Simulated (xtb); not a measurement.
# A workflow on CH2InNOSe (SMILES [SeH][In]1[N]=C[O]1)

Aim: a geometry optimisation (GFN2-xTB), then vibrational wavenumbers, then vibrational wavenumbers of CH2InNOSe. 

Program for the calculation: xtb 6.7.1 later snapshot.

## (1) Starting point

CH2InNOSe: 7 atoms, total charge 0, spin state singlet. SMILES: `[SeH][In]1[N]=C[O]1`. The shape comes from GFN2-xTB, which is rough for such elements, and wasn't checked as a minimum. This is one conformer, not always the lowest. The run starts from this shape.

Bond lengths: Se1–In2 2.603 Å, In2–N3 2.165 Å, N3–C4 1.267 Å, In2–O5 2.258 Å, C4–O5 1.273 Å, Se1–H6 1.446 Å, C4–H7 1.100 Å. Angles: Se1–In2–N3 173.9°, Se1–In2–O5 124.1°, N3–In2–O5 62.0°, In2–N3–C4 87.2°, N3–C4–O5 127.7°, In2–O5–C4 83.1°, In2–Se1–H6 91.5°, N3–C4–H7 115.3°, O5–C4–H7 117.0°.

## (2) A structure relaxation at GFN2-xTB (ALPB chcl3) (run 1)

File struc.xyz:

```xyz
7
start
Se    -2.38732     1.94152     0.65832
In    -0.31192     0.39055     0.41069
N      1.47981    -0.82534     0.41222
C      1.15744    -1.19128    -0.75689
O      0.13777    -0.83541    -1.43103
H     -1.92445     2.42126     1.94162
H      1.84868    -1.90129    -1.23494
```

The run is started by

```console
$ xtb struc.xyz --gfn 2 --alpb chcl3 -o vtight --parallel 1 > struc.out
```

Standard output:

```text
* xtb version 6.7.1
[...]
      * Solvation model:               ALPB
        Solvent                        chcl3
[...]
        Solvent mass                       1.1938E+02 g/mol
[...]
          :  # basis functions                  34          :
[...]
          :  # electrons                        26          :
[...]
          :  Hamiltonian                  GFN2-xTB          :
[...]
          :  net charge                          0          :
          :  unpaired electrons                  0          :
[...]
   *** convergence criteria satisfied after 14 iterations ***
[...]
   *** GEOMETRY OPTIMIZATION CONVERGED AFTER 12 ITERATIONS ***
[...]
   *** convergence criteria satisfied after 3 iterations ***
[...]
         ::                     SUMMARY                     ::
         :::::::::::::::::::::::::::::::::::::::::::::::::::::
         :: total energy             -14.574522961801 Eh    ::
         :: w/o Gsasa/hb/shift       -14.563919578040 Eh    ::
         :: gradient norm              0.000089936226 Eh/a0 ::
         :: HOMO-LUMO gap              1.620134860831 eV    ::
         ::.................................................::
         :: SCC energy               -14.664842059106 Eh    ::
         :: -> isotropic ES            0.060293884134 Eh    ::
         :: -> anisotropic ES         -0.000714448827 Eh    ::
         :: -> anisotropic XC          0.005357476463 Eh    ::
         :: -> dispersion             -0.004381764195 Eh    ::
         :: -> Gsolv                  -0.019322039636 Eh    ::
         ::    -> Gelec               -0.008718655876 Eh    ::
         ::    -> Gsasa               -0.014494403004 Eh    ::
         ::    -> Ghb                  0.000000000000 Eh    ::
         ::    -> Gshift               0.003891019244 Eh    ::
[...]
        13        2.0000           -0.4017276             -10.9316 (HOMO)
        14                         -0.3421887              -9.3114 (LUMO)
[...]
     #   Z          covCN         q      C6AA      α(0)
     1  34          1.774    -0.110   239.319    26.958
     2  49          2.987     0.380   265.963    30.772
     3   7          1.696    -0.317    28.918     7.948
     4   6          3.392     0.251    19.776     6.892
     5   8          1.507    -0.473    22.440     6.388
     6   1          0.925     0.185     1.179     1.698
     7   1          0.923     0.084     1.940     2.178
[...]
     #   Z sym  total        # sym  WBO       # sym  WBO       # sym  WBO
 ---------------------------------------------------------------------------
     1  34      2.199 --     6      0.913     2      0.827     3      0.385
     2  49      2.192 --     1      0.827     3      0.740     5      0.471
     3   7      3.124 --     4      1.697     2      0.740     1      0.385
                             5      0.286
     4   6      3.952 --     3      1.697     5      1.317     7      0.865
     5   8      2.146 --     4      1.317     2      0.471     3      0.286
     6   1      0.966 --     1      0.913
     7   1      0.924 --     4      0.865
 ---------------------------------------------------------------------------
[...]
molecular dipole:
                 x           y           z       tot (Debye)
 q only:       -0.579       1.103       1.357
   full:       -0.229       0.605       0.942       2.904
molecular quadrupole (traceless):
[...]
          | TOTAL ENERGY              -14.574522961801 Eh   |
          | GRADIENT NORM               0.000089936226 Eh/α |
          | HOMO-LUMO GAP               1.620134860831 eV   |
           -------------------------------------------------
[...]
```

Standard error:

```text
normal termination of xtb
```

Run time: 0.075 s. Hardware: 1 thread of Arm Neoverse V1, shared host.

Steps, from the record of the run:

```
step  energy from the first frame kept (eV)
   0                                 0.0000
   1                                -0.0044
   2                                -0.0066
   3                                -0.0076
   4                                -0.0077
   5                                -0.0072
   6                                -0.0084
   7                                -0.0087
   8                                -0.0088
   9                                -0.0089
  10                                -0.0089
  11                                -0.0089
```

After the run. Bond lengths: Se1–In2 2.588 Å, In2–N3 2.179 Å, N3–C4 1.267 Å, In2–O5 2.288 Å, C4–O5 1.278 Å, Se1–H6 1.447 Å, C4–H7 1.100 Å. Angles: Se1–In2–N3 176.4°, Se1–In2–O5 117.6°, N3–In2–O5 61.3°, In2–N3–C4 88.2°, N3–C4–O5 127.3°, In2–O5–C4 83.2°, In2–Se1–H6 93.6°, N3–C4–H7 115.8°, O5–C4–H7 116.9°.

## (3) The harmonic vibrations at GFN2-xTB (ALPB chcl3) (run 2)

File input.xyz:

```xyz
7

Se    -2.311409     1.957958     0.588912
In    -0.252228     0.392138     0.527559
N      1.538603    -0.841367     0.387673
C      1.154480    -1.196723    -0.765998
O      0.089121    -0.835839    -1.372345
H     -2.037123     2.417698     1.932992
H      1.818565    -1.893855    -1.298804
```

The run is started by

```console
$ xtb input.xyz --hess --alpb chcl3 --gfn 2 | tee run.log
```

Standard output (excerpt; [...] marks lines left out):

```text
* xtb version 6.7.1
[...]
      * Solvation model:               ALPB
        Solvent                        chcl3
[...]
        Solvent mass                       1.1938E+02 g/mol
[...]
          :  # basis functions                  34          :
[...]
          :  # electrons                        26          :
[...]
          :  Hamiltonian                  GFN2-xTB          :
[...]
          :  net charge                          0          :
          :  unpaired electrons                  0          :
[...]
   *** convergence criteria satisfied after 14 iterations ***
[...]
         ::                     SUMMARY                     ::
         :::::::::::::::::::::::::::::::::::::::::::::::::::::
         :: total energy             -14.574522961788 Eh    ::
         :: w/o Gsasa/hb/shift       -14.563919578059 Eh    ::
         :: gradient norm              0.000089383850 Eh/a0 ::
         :: HOMO-LUMO gap              1.620140634600 eV    ::
         ::.................................................::
         :: SCC energy               -14.664842185714 Eh    ::
         :: -> isotropic ES            0.060293559343 Eh    ::
         :: -> anisotropic ES         -0.000714212982 Eh    ::
         :: -> anisotropic XC          0.005357426834 Eh    ::
         :: -> dispersion             -0.004381763141 Eh    ::
         :: -> Gsolv                  -0.019322080151 Eh    ::
         ::    -> Gelec               -0.008718696423 Eh    ::
         ::    -> Gsasa               -0.014494402972 Eh    ::
         ::    -> Ghb                  0.000000000000 Eh    ::
         ::    -> Gshift               0.003891019244 Eh    ::
[...]
        13        2.0000           -0.4017275             -10.9316 (HOMO)
        14                         -0.3421891              -9.3114 (LUMO)
[...]
molecular dipole:
                 x           y           z       tot (Debye)
 q only:       -0.579       1.103       1.357
   full:       -0.229       0.605       0.942       2.904
molecular quadrupole (traceless):
[...]
          | TOTAL ENERGY              -14.574522957975 Eh   |
          | TOTAL ENTHALPY            -14.538247067000 Eh   |
          | TOTAL FREE ENERGY         -14.581192001465 Eh   |
          | GRADIENT NORM               0.000089493745 Eh/α |
[...]
```

Standard error:

```text
normal termination of xtb
```

Run time: 0.18 s. Hardware: 1 thread of Arm Neoverse V1, shared host.

## (4) Vibrational wavenumbers at GFN2-xTB (ALPB chcl3, N3 given mass 15.00011 u) (run 3)

File xcontrol:

```
$hess
   modify mass: 3,15.00011
$end
```

File geom.xyz:

```xyz
7
CH2InNOSe
Se    -2.31140900     1.95795800     0.58891200
In    -0.25222800     0.39213800     0.52755900
N      1.53860300    -0.84136700     0.38767300
C      1.15448000    -1.19672300    -0.76599800
O      0.08912100    -0.83583900    -1.37234500
H     -2.03712300     2.41769800     1.93299200
H      1.81856500    -1.89385500    -1.29880400
```

The run is started by

```console
$ xtb geom.xyz --alpb chcl3 --hess --input xcontrol --chrg 0 -P 1 > xtb.out
```

Standard output (excerpt; [...] marks lines left out):

```text
* xtb version 6.7.1
[...]
      * Solvation model:               ALPB
        Solvent                        chcl3
[...]
        Solvent mass                       1.1938E+02 g/mol
[...]
          :  # basis functions                  34          :
[...]
          :  # electrons                        26          :
[...]
          :  Hamiltonian                  GFN2-xTB          :
[...]
          :  net charge                          0          :
          :  unpaired electrons                  0          :
[...]
   *** convergence criteria satisfied after 14 iterations ***
[...]
         ::                     SUMMARY                     ::
         :::::::::::::::::::::::::::::::::::::::::::::::::::::
         :: total energy             -14.574522961788 Eh    ::
         :: w/o Gsasa/hb/shift       -14.563919578059 Eh    ::
         :: gradient norm              0.000089383850 Eh/a0 ::
         :: HOMO-LUMO gap              1.620140634600 eV    ::
         ::.................................................::
         :: SCC energy               -14.664842185714 Eh    ::
         :: -> isotropic ES            0.060293559343 Eh    ::
         :: -> anisotropic ES         -0.000714212982 Eh    ::
         :: -> anisotropic XC          0.005357426834 Eh    ::
         :: -> dispersion             -0.004381763141 Eh    ::
         :: -> Gsolv                  -0.019322080151 Eh    ::
         ::    -> Gelec               -0.008718696423 Eh    ::
         ::    -> Gsasa               -0.014494402972 Eh    ::
         ::    -> Ghb                  0.000000000000 Eh    ::
         ::    -> Gshift               0.003891019244 Eh    ::
[...]
        13        2.0000           -0.4017275             -10.9316 (HOMO)
        14                         -0.3421891              -9.3114 (LUMO)
[...]
molecular dipole:
                 x           y           z       tot (Debye)
 q only:       -0.579       1.103       1.357
   full:       -0.229       0.605       0.942       2.904
molecular quadrupole (traceless):
[...]
          | TOTAL ENERGY              -14.574522957975 Eh   |
          | TOTAL ENTHALPY            -14.538337054453 Eh   |
          | TOTAL FREE ENERGY         -14.581334150497 Eh   |
          | GRADIENT NORM               0.000089493745 Eh/α |
[...]
```

Standard error:

```text
normal termination of xtb
```

It also wrote vibspectrum:

```text
$vibrational spectrum
#  mode     symmetry     wave number   IR intensity    selection rules
#                         cm**(-1)      (km*mol⁻¹)        IR
     1                      -0.00         0.00000          -
     2                      -0.00         0.00000          -
     3                      -0.00         0.00000          -
     4                       0.00         0.00000          -
     5                       0.00         0.00000          -
     6                       0.00         0.00000          -
     7        a             36.07         1.76804         YES
     8        a             41.07         1.96318         YES
     9        a            126.88        17.43591         YES
    10        a            155.95         7.09852         YES
    11        a            230.96        43.12982         YES
    12        a            312.99        21.71075         YES
    13        a            371.13        72.79107         YES
    14        a            461.38         4.29798         YES
    15        a            740.23         0.74555         YES
    16        a            871.67         0.06443         YES
    17        a           1147.73       166.08864         YES
    18        a           1229.44        88.31319         YES
    19        a           1598.00       289.30989         YES
    20        a           2010.81       243.54563         YES
    21        a           2809.60        23.05431         YES
$end
```

Run time: 0.18 s. Hardware: 1 thread of Arm Neoverse V1, shared host.

## (5) Outcome

| quantity | value |
| --- | --- |
| run 1, GFN2-xTB: total energy at the end | -14.57452 Eh |
| run 1, GFN2-xTB: dipole moment | 2.90 D |
| run 1, GFN2-xTB: HOMO energy | -10.93 eV |
| run 1, GFN2-xTB: LUMO energy | -9.31 eV |
| run 1, GFN2-xTB: HOMO–LUMO gap | 1.62 eV |
| run 1, GFN2-xTB: dispersion energy | -11.50 kJ/mol |
| run 1, GFN2-xTB: solvent term in the energy | -50.7 kJ/mol |
| run 1, GFN2-xTB: mean polarisability (D4 model) | 82.8 bohr³ |
| run 2, GFN2-xTB: lowest harmonic wavenumber | 36 cm⁻¹ |
| run 2, GFN2-xTB: highest harmonic wavenumber | 2810 cm⁻¹ |
| run 2, GFN2-xTB: zero-point energy | 72.9 kJ/mol |
| run 3, GFN2-xTB: zero-point energy | 72.6 kJ/mol |

**Reading.** The optimisation (run 1, GFN2-xTB) took 12 steps and changed the energy by -0.009 eV. All 15 modes (run 2, GFN2-xTB) are real, so the shape is a minimum at this level. Mulliken charges (run 2, GFN2-xTB) run from -0.47 on O5 to +0.38 on In2. All 15 modes (run 3, GFN2-xTB) are real, so the shape is a minimum at this level.
